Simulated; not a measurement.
# CH₃NSe₂, SMILES NC1[Se][Se]1: vertical energies of changing the electron count

Computed with the Python package of the program (0.2.0).

Contents of `ch3nse2.xyz`:
```text
7

N    -0.65880    0.68380   -0.03690
C     0.35560   -0.25850    0.03950
Se    0.28010   -1.48360   -1.43220
Se   -0.13260   -1.82290    0.94850
H    -0.40570    1.44200   -0.76190
H    -0.76320    1.22680    0.87560
H     1.38580    0.14430    0.32180
```

Notebook, run cell by cell (the value of a cell's last expression is shown):

In [1]:
```python
import dft as az
```

In [2]:
```python
def energy_of(molecule, charge=0, unpaired=0):
    calc = (
        molecule.calculation()
        .basis(gaussian="cc-pVDZ")
        .functional("r2scan0")
    )
    if charge:
        calc = calc.charge(charge)
    if unpaired:
        calc = calc.spin("collinear", total=unpaired)
    return calc.run(threads=1).report["free_energy_ev"]
```

In [3]:
```python
mol = az.Crystal.molecule_from_extxyz("ch3nse2.xyz")

parent = energy_of(mol, 0, 0)
cation = energy_of(mol, 1, 1)
print(f"E(N)   = {parent:.5f} eV")
print(f"E(N-1) = {cation:.5f} eV  (1 unpaired)")
print(f"vertical ionisation energy {cation - parent:.3f} eV")
```
```text
E(N)   = -133269.85635 eV
E(N-1) = -133261.62961 eV  (1 unpaired)
vertical ionisation energy 8.227 eV
```

At this unrelaxed geometry removing an electron costs 8.23 eV.

What to keep in mind:
- Total energies depend on the basis set; only differences at equal settings carry meaning.
- The geometry is a force-field or estimated start, not a minimum of this method, and the basis set is short of its limit. All parts are taken at fixed geometry, without zero-point energy. At an unrelaxed start these energies can be a whole eV from those at the minimum, and a small affinity can change sign.
- Wall time of the script: 45 s on 1 thread of Arm Neoverse V2, on a shared host, peak memory 0.46 GiB.

(Lines on the test bed's own set-up are left out of the output.)
